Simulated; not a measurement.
# HfScS3: a trial structure relaxed, part 2 of 3

Where does HfScS3 go from the start given, rhombohedral perovskite type (R-3c, No. 167)?

DFT PBE, scalar-relativistic, plane waves, PAW.

## 3. Rough relaxation on the coarse mesh (candidate A)

input.yaml reads:

```yaml
crystal:
  lattice:
    - [3.067274728, 1.7708918898, 4.9976739971]
    - [-3.067274728, 1.7708918898, 4.9976739971]
    - [0.0, -3.5417837798, 4.9976739971]
  atoms:
    - { symbol: Hf, position: [0.75, 0.75, 0.75] }
    - { symbol: Hf, position: [0.25, 0.25, 0.25] }
    - { symbol: Sc, position: [0.5, 0.5, 0.5] }
    - { symbol: Sc, position: [0.0, 0.0, 0.0] }
    - { symbol: S, position: [0.225, 0.275, 0.75] }
    - { symbol: S, position: [0.275, 0.75, 0.225] }
    - { symbol: S, position: [0.775, 0.725, 0.25] }
    - { symbol: S, position: [0.25, 0.775, 0.725] }
    - { symbol: S, position: [0.725, 0.25, 0.775] }
    - { symbol: S, position: [0.75, 0.225, 0.275] }
basis:
  ecutwfc: 420
kpoints:
  mp_grid: { grid: [3, 3, 3] }
hamiltonian:
  xc: pbe
scf:
  occupations: { method: gaussian, width: 0.1 }
  lower_state_search: "off"
output:
  forces: true
  stress: true
  eigenvalues: true
relax:
  adjacent_minimum: "off"
  f_tol: 0.04
  max_steps: 70
  cell: { stress_tol: 0.4 }
```

On the command line:

```bash
$ dft run input.yaml --threads 1 --pin off --max-ram 2560MiB --backend cpu --events-out ev --progress --plain --runs-dir out
```

What it wrote:

```text
Warning: RAYON_NUM_THREADS=1 ignored (pool sized by the plan → 1); use --threads N
Engine: dft, aarch64-unknown-linux-gnu
Pseudopotentials: kind: paw
Pseudopotential: Hf, paw, valence charge 26, recommended cutoff 420 eV (normal), Hf.paw
Pseudopotential: Sc, paw, valence charge 11, recommended cutoff 420 eV (normal), Sc.paw
Pseudopotential: S, paw, valence charge 6, recommended cutoff 420 eV (normal), S.paw
Functional definition: PBE
  parameter kappa = 0.804
  parameter beta = 0.06672455060314922
  exchange = pbe_x(kappa = kappa, mu = beta*pi^2/3)
  correlation = pbe_c(beta = beta)
Crystal: 10 atoms, lattice volume = 162.879 Å³
Basis set: ecut = 420 eV, 3143 PW (Γ), exchange–correlation on 90×90×90 points (8 copies of the dense FFT grid, shifted against one another)
Bands: 66, of which v1, the nominal top of the filled ones, is band 55 counted from 1 (54 counted from 0)
Symmetry: 12 space group operations
Space group: R-3c (ITA 167), of the structure as read, at distance tolerance 5.5e-5 Å
k-points: 6 of 27
Non-local potential: Hf, projectors of the file, l = 0: 3, l = 1: 2, l = 2: 2, l = 3: 3
Non-local potential: Sc, projectors of the file, l = 0: 3, l = 1: 2, l = 2: 3, l = 3: 1
Non-local potential: S, projectors of the file, l = 0: 2, l = 1: 2, l = 2: 2
PAW form: soft (Blöchl's): semilocal exchange-correlation on the pseudo side does not see the compensation charge
PAW one-centre angular grid: Hf, 590 points (default); XC on 64 Gauss nodes
PAW one-centre angular grid: Sc, 590 points (default); XC on 64 Gauss nodes
PAW one-centre angular grid: S, 110 points (default); XC on 64 Gauss nodes
Initial density: superposition of atomic densities (neutral atoms: chi_scale 0, normalization atom), corrected by the library's trained network
Initial wavefunctions: pseudopotential atomic-orbital guess
Functional: x = pbe(κ = 0.804, μ = 0.2195149727645171), c = pbe(β = 0.06672455060314922)
SCF iter   1: F=—  HF=-41127.549688 eV  |F-HF|=—  |Δ(HF+E_count)|=         —  Δρ=5.43e-3  dr2=8.12e-2  ethr=1.77e-3  ⟨swp⟩=5.7  Hψ=1334  notcnv=0
preconditioner: auto → Resta (q_TF=auto, 2.556 Å⁻¹)  ε∞=5.5  [insulator: Δε(μ)=0.242 eV  Ē_g=12.963 eV  σ=0.100 eV  W_gap=0.60  n_scr=58 (ndim 8)  ℏωp=27.6 eV  f_vac=0.000  D(μ)=5.57/eV (n_scr^D=50)  ε∞_Penn≈5.5]
SCF iter   2: F=—  HF=-41127.534554 eV  |F-HF|=—  |Δ(HF+E_count)|=   1.51e-2  Δρ=3.13e-3  dr2=2.29e-2  ethr=7.38e-5  ⟨swp⟩=1.3  Hψ=469  notcnv=0
SCF iter   3: F=—  HF=-41127.533427 eV  |F-HF|=—  |Δ(HF+E_count)|=   1.13e-3  Δρ=5.06e-4  dr2=3.37e-4  ethr=2.08e-5  ⟨swp⟩=2.0  Hψ=504  notcnv=0
SCF iter   4: F=—  HF=-41127.533216 eV  |F-HF|=—  |Δ(HF+E_count)|=   2.11e-4  Δρ=3.21e-4  dr2=1.54e-4  ethr=3.06e-7  ⟨swp⟩=2.0  Hψ=715  notcnv=0
SCF iter   5: F=—  HF=-41127.533201 eV  |F-HF|=—  |Δ(HF+E_count)|=   1.52e-5  Δρ=1.25e-4  dr2=2.39e-5  ethr=1.40e-7  ⟨swp⟩=2.0  Hψ=565  notcnv=0
SCF iter   6: F=—  HF=-41127.533333 eV  |F-HF|=—  |Δ(HF+E_count)|=   1.32e-4  Δρ=2.37e-5  dr2=1.05e-6  ethr=2.17e-8  ⟨swp⟩=2.2  Hψ=496  notcnv=0
SCF iter   7: F=-41127.533334 eV  HF=-41127.533334 eV  |F-HF|=1.19e-8  |Δ(HF+E_count)|=   3.84e-7  Δρ=6.32e-6  dr2=6.24e-8  ethr=9.09e-11  ⟨swp⟩=7.5  Hψ=1745  notcnv=0
SCF 1 converged in 7 iterations: F = -41127.533334 eV  dr2 = 6.24e-8
relax step   1: F+E_penalty+E_count = -41127.53333351 eV  Δ(F+E_penalty+E_count) = +0.000e0 eV  max|allowed force component| = 1.718e0 eV/Å  Δτ_max = 0.0000 Å  P = +38.259 GPa  Ω = 162.879 Å³  (7 SCF iters, dr2 threshold 1.00e-7 eV, accepted)
Crystal: 10 atoms, lattice volume = 186.729 Å³
Basis set: ecut = 420 eV, 3695 PW (Γ), exchange–correlation on 90×90×90 points (8 copies of the dense FFT grid, shifted against one another)
Initial density: handed on by an earlier stage of this run
Initial wavefunctions: those handed on with the density
iter 1 solved again at ethr=1.13e-3 eV; its pass at ethr=3.10e-3 eV (dr2=1.24e0 eV) is discarded
SCF iter   1: F=—  HF=-41132.590133 eV  |F-HF|=—  |Δ(HF+E_count)|=         —  Δρ=1.59e-2  dr2=1.24e0  ethr=1.13e-3  ⟨swp⟩=1.0  Hψ=2226  notcnv=0
preconditioner: auto → Kerker (q_TF=auto, 2.498 Å⁻¹)  [metal: Δε(μ)=0.034 eV  Ē_g=10.194 eV  σ=0.100 eV  W_gap=0.19  n_scr=58 (ndim 8)  ℏωp=24.0 eV  f_vac=0.000  D(μ)=10.04/eV (n_scr^D=112)]
SCF iter   2: F=—  HF=-41132.384933 eV  |F-HF|=—  |Δ(HF+E_count)|=   2.05e-1  Δρ=8.78e-3  dr2=4.62e-1  ethr=1.13e-3  ⟨swp⟩=2.0  Hψ=492  notcnv=0
SCF iter   3: F=—  HF=-41132.275773 eV  |F-HF|=—  |Δ(HF+E_count)|=   1.09e-1  Δρ=1.89e-3  dr2=1.55e-2  ethr=4.20e-4  ⟨swp⟩=2.3  Hψ=595  notcnv=0
SCF iter   4: F=—  HF=-41132.278852 eV  |F-HF|=—  |Δ(HF+E_count)|=   3.08e-3  Δρ=1.43e-3  dr2=3.40e-3  ethr=1.41e-5  ⟨swp⟩=2.0  Hψ=759  notcnv=0
SCF iter   5: F=—  HF=-41132.272362 eV  |F-HF|=—  |Δ(HF+E_count)|=   6.49e-3  Δρ=5.17e-4  dr2=6.68e-4  ethr=3.09e-6  ⟨swp⟩=2.0  Hψ=720  notcnv=0
SCF iter   6: F=—  HF=-41132.272541 eV  |F-HF|=—  |Δ(HF+E_count)|=   1.78e-4  Δρ=1.72e-4  dr2=5.17e-5  ethr=6.07e-7  ⟨swp⟩=2.0  Hψ=722  notcnv=0
SCF iter   7: F=—  HF=-41132.272552 eV  |F-HF|=—  |Δ(HF+E_count)|=   1.11e-5  Δρ=4.30e-5  dr2=4.02e-6  ethr=4.70e-8  ⟨swp⟩=2.0  Hψ=713  notcnv=0
SCF iter   8: F=-41132.272553 eV  HF=-41132.272554 eV  |F-HF|=7.44e-7  |Δ(HF+E_count)|=   2.26e-6  Δρ=1.16e-5  dr2=4.70e-7  ethr=9.09e-10  ⟨swp⟩=8.8  Hψ=2036  notcnv=0
SCF 2 converged in 8 iterations: F = -41132.272553 eV  dr2 = 4.70e-7
relax step   2: F+E_penalty+E_count = -41132.27255320 eV  Δ(F+E_penalty+E_count) = -4.739e0 eV  max|allowed force component| = 1.937e0 eV/Å  Δτ_max = 0.0867 Å  P = +14.421 GPa  Ω = 186.729 Å³  energy of the carried Pulay correction = -3.924e-3 eV  (8 SCF iters, dr2 threshold 1.00e-6 eV, accepted)
Crystal: 10 atoms, lattice volume = 200.458 Å³
Basis set: ecut = 420 eV, 3839 PW (Γ), exchange–correlation on 90×90×90 points (8 copies of the dense FFT grid, shifted against one another)
iter 1 solved again at ethr=1.01e-3 eV; its pass at ethr=3.10e-3 eV (dr2=1.11e0 eV) is discarded
SCF iter   1: F=—  HF=-41135.938206 eV  |F-HF|=—  |Δ(HF+E_count)|=         —  Δρ=1.51e-2  dr2=1.12e0  ethr=1.01e-3  ⟨swp⟩=1.0  Hψ=1975  notcnv=0
preconditioner: auto → Kerker (q_TF=auto, 2.469 Å⁻¹)  [metal: Δε(μ)=0.038 eV  Ē_g=10.171 eV  σ=0.100 eV  W_gap=0.21  n_scr=58 (ndim 8)  ℏωp=23.2 eV  f_vac=0.000  D(μ)=10.33/eV (n_scr^D=112)]
SCF iter   2: F=—  HF=-41135.804727 eV  |F-HF|=—  |Δ(HF+E_count)|=   1.33e-1  Δρ=8.75e-3  dr2=4.17e-1  ethr=1.01e-3  ⟨swp⟩=2.0  Hψ=480  notcnv=0
SCF iter   3: F=—  HF=-41135.769986 eV  |F-HF|=—  |Δ(HF+E_count)|=   3.47e-2  Δρ=3.07e-3  dr2=3.13e-2  ethr=3.79e-4  ⟨swp⟩=2.7  Hψ=778  notcnv=0  defer=1
SCF iter   4: F=—  HF=-41135.727588 eV  |F-HF|=—  |Δ(HF+E_count)|=   4.24e-2  Δρ=1.46e-3  dr2=4.94e-3  ethr=2.85e-5  ⟨swp⟩=2.2  Hψ=763  notcnv=0  defer=1
SCF iter   5: F=—  HF=-41135.726772 eV  |F-HF|=—  |Δ(HF+E_count)|=   8.16e-4  Δρ=5.69e-4  dr2=1.05e-3  ethr=4.49e-6  ⟨swp⟩=2.0  Hψ=723  notcnv=0  defer=1
SCF iter   6: F=—  HF=-41135.726353 eV  |F-HF|=—  |Δ(HF+E_count)|=   4.19e-4  Δρ=1.62e-4  dr2=5.83e-5  ethr=9.51e-7  ⟨swp⟩=2.0  Hψ=723  notcnv=0  defer=1
SCF iter   7: F=—  HF=-41135.726511 eV  |F-HF|=—  |Δ(HF+E_count)|=   1.58e-4  Δρ=6.68e-5  dr2=1.55e-5  ethr=5.30e-8  ⟨swp⟩=2.0  Hψ=726  notcnv=0  defer=3
SCF iter   8: F=-41135.726500 eV  HF=-41135.726501 eV  |F-HF|=7.70e-7  |Δ(HF+E_count)|=   9.90e-6  Δρ=1.92e-5  dr2=8.30e-7  ethr=9.09e-10  ⟨swp⟩=7.7  Hψ=2224  notcnv=0
SCF 3 converged in 8 iterations: F = -41135.726500 eV  dr2 = 8.30e-7
relax step   3: F+E_penalty+E_count = -41135.72650031 eV  Δ(F+E_penalty+E_count) = -3.454e0 eV  max|allowed force component| = 2.221e0 eV/Å  Δτ_max = 0.1953 Å  P = +4.269 GPa  Ω = 200.458 Å³  energy of the carried Pulay correction = -5.951e-3 eV  (8 SCF iters, dr2 threshold 1.00e-6 eV, accepted)
[... 13 lines left out ...]
relax step   4: F+E_penalty+E_count = -41138.36801799 eV  Δ(F+E_penalty+E_count) = -2.642e0 eV  max|allowed force component| = 1.668e0 eV/Å  Δτ_max = 0.1956 Å  P = +0.986 GPa  Ω = 206.081 Å³  energy of the carried Pulay correction = -6.738e-3 eV  (8 SCF iters, dr2 threshold 1.00e-6 eV, accepted)
[... 14 lines left out ...]
relax step   5: F+E_penalty+E_count = -41139.56097314 eV  Δ(F+E_penalty+E_count) = -1.193e0 eV  max|allowed force component| = 4.998e-2 eV/Å  Δτ_max = 0.1952 Å  P = +2.563 GPa  Ω = 208.838 Å³  energy of the carried Pulay correction = -7.115e-3 eV  (9 SCF iters, dr2 threshold 1.00e-6 eV, accepted)
[... 13 lines left out ...]
relax step   6: F+E_penalty+E_count = -41139.65031020 eV  Δ(F+E_penalty+E_count) = -8.934e-2 eV  max|allowed force component| = 6.844e-3 eV/Å  Δτ_max = 0.0192 Å  P = -0.596 GPa  Ω = 215.847 Å³  energy of the carried Pulay correction = -8.051e-3 eV  (7 SCF iters, dr2 threshold 1.00e-6 eV, accepted)
[... 12 lines left out ...]
relax step   7: F+E_penalty+E_count = -41139.71253743 eV  Δ(F+E_penalty+E_count) = -6.223e-2 eV  max|allowed force component| = 4.836e-3 eV/Å  Δτ_max = 0.0078 Å  P = -0.592 GPa  Ω = 213.531 Å³  energy of the carried Pulay correction = -7.745e-3 eV  (7 SCF iters, dr2 threshold 1.00e-6 eV, accepted)
[... 12 lines left out ...]
relax step   8: F+E_penalty+E_count = -41139.77015572 eV  Δ(F+E_penalty+E_count) = -5.762e-2 eV  max|allowed force component| = 4.274e-3 eV/Å  Δτ_max = 0.0130 Å  P = +0.151 GPa  Ω = 207.863 Å³  energy of the carried Pulay correction = -6.982e-3 eV  (7 SCF iters, dr2 threshold 1.00e-6 eV, accepted)
[... 14 lines left out ...]
relax step   9: F+E_penalty+E_count = -41139.77403109 eV  Δ(F+E_penalty+E_count) = -3.875e-3 eV  max|allowed force component| = 1.417e-2 eV/Å  Δτ_max = 0.0083 Å  P = +0.089 GPa  Ω = 206.554 Å³  energy of the carried Pulay correction = -6.803e-3 eV  (9 SCF iters, accepted)
Initial wavefunctions: pseudopotential atomic-orbital guess (no wavefunctions were taken with the density)
iter 1 solved again at ethr=2.19e-7 eV; its pass at ethr=3.10e-3 eV (dr2=2.41e-4 eV) is discarded
SCF iter   1: F=—  HF=-41139.800379 eV  |F-HF|=—  |Δ(HF+E_count)|=         —  Δρ=3.72e-4  dr2=3.96e-5  ethr=2.19e-7  ⟨swp⟩=3.3  Hψ=2359  notcnv=0
preconditioner: auto → Kerker (q_TF=auto, 2.456 Å⁻¹)  [metal: Δε(μ)=0.057 eV  Ē_g=10.101 eV  σ=0.100 eV  W_gap=0.29  n_scr=56 (ndim 8)  ℏωp=22.8 eV  f_vac=0.000  D(μ)=5.41/eV (n_scr^D=32)]
SCF iter   2: F=—  HF=-41139.800295 eV  |F-HF|=—  |Δ(HF+E_count)|=   8.36e-5  Δρ=2.70e-4  dr2=7.70e-5  ethr=3.60e-8  ⟨swp⟩=3.0  Hψ=818  notcnv=0
SCF iter   3: F=—  HF=-41139.800288 eV  |F-HF|=—  |Δ(HF+E_count)|=   7.03e-6  Δρ=1.39e-4  dr2=9.95e-6  ethr=3.60e-8  ⟨swp⟩=2.0  Hψ=728  notcnv=0
SCF iter   4: F=—  HF=-41139.800292 eV  |F-HF|=—  |Δ(HF+E_count)|=   4.04e-6  Δρ=4.36e-5  dr2=1.14e-6  ethr=9.05e-9  ⟨swp⟩=2.0  Hψ=687  notcnv=0
SCF iter   5: F=—  HF=-41139.800149 eV  |F-HF|=—  |Δ(HF+E_count)|=   1.43e-4  Δρ=9.26e-6  dr2=4.88e-8  ethr=1.04e-9  ⟨swp⟩=2.0  Hψ=727  notcnv=0
SCF iter   6: F=-41139.800149 eV  HF=-41139.800149 eV  |F-HF|=2.53e-9  |Δ(HF+E_count)|=   6.28e-8  Δρ=2.13e-6  dr2=3.08e-9  ethr=5.82e-12  ⟨swp⟩=3.8  Hψ=1659  notcnv=0
SCF 10 converged in 6 iterations: F = -41139.800149 eV  dr2 = 3.08e-9
relax step  10: F+E_penalty+E_count = -41139.80014914 eV  Δ(F+E_penalty+E_count) = -2.612e-2 eV  max|allowed force component| = 9.840e-3 eV/Å  Δτ_max = 0.0000 Å  P = +0.276 GPa  Ω = 206.554 Å³  stress off target by 3.14e-1 GPa  SCF on the basis re-selected at this cell (its energy is not comparable with the rows above)  (6 SCF iters)
basis re-selected at this cell: Δ(F+E_penalty+E_count) = -2.612e-2 eV, ΔP = +0.188 GPa vs the last step (what re-selecting the basis moved, of the pressure what is left beyond the Pulay correction that the steps carried, after the strain that the cell walked since its last selection, with what the two solves' SCF thresholds leave and, on support functions, any second-order correction that the steps lacked; it is no measure of the basis error at this ecutwfc). This SCF's stress stands 3.14e-1 GPa from its target on what of the cell is left free (relax.cell.stress_tol is 4.00e-1 GPa) and its largest allowed force component is 9.84e-3 eV/Å (relax.f_tol is 4.00e-2 eV/Å): within both
SCF converged after 6 iterations
Free energy (F): -41139.800149 eV
Harris-Foulkes:  -41139.800149 eV  (|F-HF|=2.53e-9)
Internal energy: -41139.773109 eV  (E = F + TS)
E sigma→0 (E₀):  -41139.786629 eV
Entropy (-TS):   -0.027040 eV (-2.704 meV/atom)
Fermi energy:    11.129794 eV
--- Per-component energies (eV) ---
  E_band       = -671.479242
  E_kinetic    = 2009.225872
  E_local      = -16175.976735  (includes V_loc(G=0)·N_el)
  E_nonlocal   = -2156.662150
  E_hartree    = 7188.239165
  E_xc         = -1393.413450
  E_vxc        = -1318.006694  (∫ρ·V_xc dr)
  E_paw        = -19363.605520  (= ΣΔE_a)
  E_vpaw       = 2593.461729  (= ΣTr[D̂ρ^β])
  E_aug_tail   = 0.000029  (compensation charges beyond the density's cutoff)
  E_ewald      = -11247.580321
  E_smearing   = -0.027040  (= −TS)
  E_closure    = 0.000000  (closes the sum)
  Σ components = -41139.800149   (vs F -41139.800149, Δ=0.00e0)
--- Forces (eV/Å), atoms counted from 1 ---
  atom   1  Hf    -0.00000000     0.00000000     0.00000000
  atom   2  Hf     0.00000000     0.00000000     0.00000000
  atom   3  Sc     0.00000000     0.00000000    -0.00000000
  atom   4  Sc     0.00000000     0.00000000     0.00000000
  atom   5  S      0.00983999    -0.00000000     0.00000000
  atom   6  S     -0.00492000    -0.00852168    -0.00000000
  atom   7  S     -0.00983999    -0.00000000     0.00000000
  atom   8  S      0.00492000    -0.00852168    -0.00000000
  atom   9  S      0.00492000     0.00852168     0.00000000
  atom  10  S     -0.00492000     0.00852168     0.00000000
  max |Σ_I F_I| component: 2.34e-17 eV/Å
--- Stress (GPa, compression-positive) ---
        0.314339       0.000000      -0.000000
        0.000000       0.314339       0.000000
       -0.000000       0.000000       0.199775
  P = ⅓ Tr σ = 0.2762 GPa (2.762 kbar)
--- Band table (eV; the first three rows and the last of 6) ---
  k-point 0: bands = ["-52.8070", "-52.8069", "-39.1803", "-39.1796", "-21.4272", "-21.4240", "-21.4238", "-21.4238", "-21.4180", "-21.4180", "-17.8587", "-17.8587", "-17.8460", "-17.8460", "-17.8189", "-17.8097", "-3.5859", "-2.8110", "-2.8110", "-2.8012", "-2.8012", "-2.7936", "-2.7814", "-2.7798", "-2.7792", "-2.7792", "-2.7784", "-2.7784", "-2.7358", "-2.7346", "-2.7047", "-2.0896", "-2.0896", "-2.0733", "-2.0733", "-1.5517", "5.3583", "5.4585", "5.4585", "5.5715", "5.8589", "5.8923", "5.8923", "6.3355", "6.3355", "6.7498", "7.1172", "7.9430", "7.9430", "8.0968", "8.0968", "9.1493", "9.1493", "10.1356", "10.2518", "11.2141", "11.3190", "11.3190", "12.0721", "12.0721", "12.2043", "12.2043", "12.7393", "12.7393", "13.0100", "13.1204"]
  k-point 1: bands = ["-52.8069", "-52.8069", "-39.1801", "-39.1798", "-21.4265", "-21.4249", "-21.4225", "-21.4223", "-21.4195", "-21.4195", "-17.8556", "-17.8556", "-17.8493", "-17.8492", "-17.8166", "-17.8120", "-3.2645", "-2.8291", "-2.8127", "-2.8117", "-2.8039", "-2.8031", "-2.7809", "-2.7802", "-2.7793", "-2.7792", "-2.7783", "-2.7781", "-2.7355", "-2.7349", "-2.7040", "-2.4478", "-2.1330", "-2.0994", "-1.9160", "-1.6753", "4.8895", "5.1572", "5.5329", "5.5405", "5.8118", "6.3338", "6.4893", "6.6130", "6.8255", "6.8920", "7.2034", "7.5181", "7.6502", "8.0884", "8.1671", "8.7953", "8.9108", "9.3743", "10.8400", "11.1311", "11.7048", "11.8360", "11.9827", "11.9981", "12.1706", "12.3765", "12.6029", "12.7674", "12.9349", "12.9384"]
  k-point 2: bands = ["-52.8069", "-52.8069", "-39.1801", "-39.1798", "-21.4274", "-21.4260", "-21.4245", "-21.4203", "-21.4197", "-21.4175", "-17.8592", "-17.8534", "-17.8524", "-17.8456", "-17.8160", "-17.8119", "-3.1621", "-2.8188", "-2.8153", "-2.8145", "-2.8060", "-2.8002", "-2.7809", "-2.7803", "-2.7798", "-2.7787", "-2.7781", "-2.7774", "-2.7354", "-2.7349", "-2.6954", "-2.2460", "-2.2301", "-2.1534", "-2.0339", "-1.8020", "4.8969", "5.3134", "5.4365", "5.6755", "6.3231", "6.4669", "6.5107", "6.6895", "6.7642", "6.9171", "6.9298", "7.1838", "7.6255", "7.8613", "8.1560", "8.6477", "8.7578", "9.3083", "10.9637", "11.2638", "11.5416", "11.5792", "11.9386", "11.9586", "12.1059", "12.5379", "12.6085", "12.7815", "12.8342", "13.2309"]
  k-point 5: bands = ["-52.8069", "-52.8069", "-39.1800", "-39.1800", "-21.4271", "-21.4264", "-21.4231", "-21.4217", "-21.4190", "-21.4183", "-17.8565", "-17.8560", "-17.8493", "-17.8488", "-17.8140", "-17.8139", "-2.9068", "-2.8552", "-2.8213", "-2.8144", "-2.8082", "-2.8028", "-2.7806", "-2.7805", "-2.7793", "-2.7788", "-2.7782", "-2.7776", "-2.7352", "-2.7352", "-2.5307", "-2.5213", "-2.2962", "-2.1999", "-2.0430", "-1.8527", "4.9868", "5.4907", "5.6527", "5.8785", "5.9990", "6.1186", "6.6023", "6.6887", "6.7532", "7.0598", "7.1318", "7.5589", "7.5909", "7.8867", "7.9863", "8.3608", "8.5275", "8.6283", "11.0744", "11.4174", "11.6053", "11.7787", "11.9405", "12.1169", "12.1850", "12.4149", "12.6029", "12.8662", "12.8829", "13.0098"]
--- Relaxed structure (9 steps of the walk, 9 accepted, 1 SCFs on fresh bases) ---
  F+E_penalty+E_count = -41139.80014914 eV   max|allowed force component| = 9.840e-3 eV/Å   (the final SCF, on the basis selected at the relaxed cell)
  cell:  # Å, volume = 206.5538 Å³
    - [3.4620701659335453, 1.9988271422219244, 4.974745832980456]
    - [-3.4620701659335453, 1.9988271422219244, 4.974745832980456]
    - [-2.870943989521607e-33, -3.9976542845433904, 4.974745832940461]
  atoms:
    - { symbol: Hf, position: [0.7499999999999998, 0.7499999999999998, 0.7499999999999999] }
    - { symbol: Hf, position: [0.24999999999999994, 0.24999999999999994, 0.24999999999999994] }
    - { symbol: Sc, position: [0.4999999999999999, 0.4999999999999999, 0.4999999999999999] }
    - { symbol: Sc, position: [-1.32031339287203e-18, 1.4509235474470518e-18, -1.3061015456736138e-19] }
    - { symbol: S, position: [0.1074958404937052, 0.3925041595062948, 0.75] }
    - { symbol: S, position: [0.3925041595062947, 0.75, 0.10749584049370525] }
    - { symbol: S, position: [0.8925041595062946, 0.607495840493705, 0.24999999999999994] }
    - { symbol: S, position: [0.24999999999999994, 0.8925041595062948, 0.6074958404937052] }
    - { symbol: S, position: [0.6074958404937053, 0.25, 0.8925041595062947] }
    - { symbol: S, position: [0.7499999999999999, 0.10749584049370509, 0.39250415950629475] }
```

Wall time 49 s (1 thread of Arm Neoverse V2, shared host); peak memory 0.5 GiB.

Step by step:

```csv
step,energy from step 1 (eV/cell),largest force component (eV/Å),pressure (GPa),volume (Å³)
1,0.0000,1.7184,38.26,162.88
2,-4.7392,1.9371,14.42,186.73
3,-8.1932,2.2211,4.27,200.46
4,-10.8347,1.6676,0.99,206.08
5,-12.0276,0.0500,2.56,208.84
6,-12.1170,0.0068,-0.60,215.85
7,-12.1792,0.0048,-0.59,213.53
8,-12.2368,0.0043,0.15,207.86
9,-12.2407,0.0142,0.09,206.55
10,-12.2668,0.0098,0.28,206.55
```

Step 1 is the start. Step 10 repeats the geometry before it on a plane-wave basis chosen anew for that cell, so its energy need not be comparable with the rows above.

Lengths and angles in the start's conventional setting:

|  | before | after | change |
| --- | --- | --- | --- |
| a (Å) | 6.135 | 6.924 | +12.9 % |
| b (Å) | 6.135 | 6.924 | +12.9 % |
| c (Å) | 14.993 | 14.924 | -0.5 % |
| volume (Å³/atom) | 16.29 | 20.66 | +26.8 % |
| shortest distance (Å) | 2.173 | 2.475 | +13.9 % |
| space group (0.01 Å) | R-3c | R-3c | same |

The run keeps the 12 symmetry operations of the start, so it could not have lowered the symmetry.

[end of part 2 of 3]
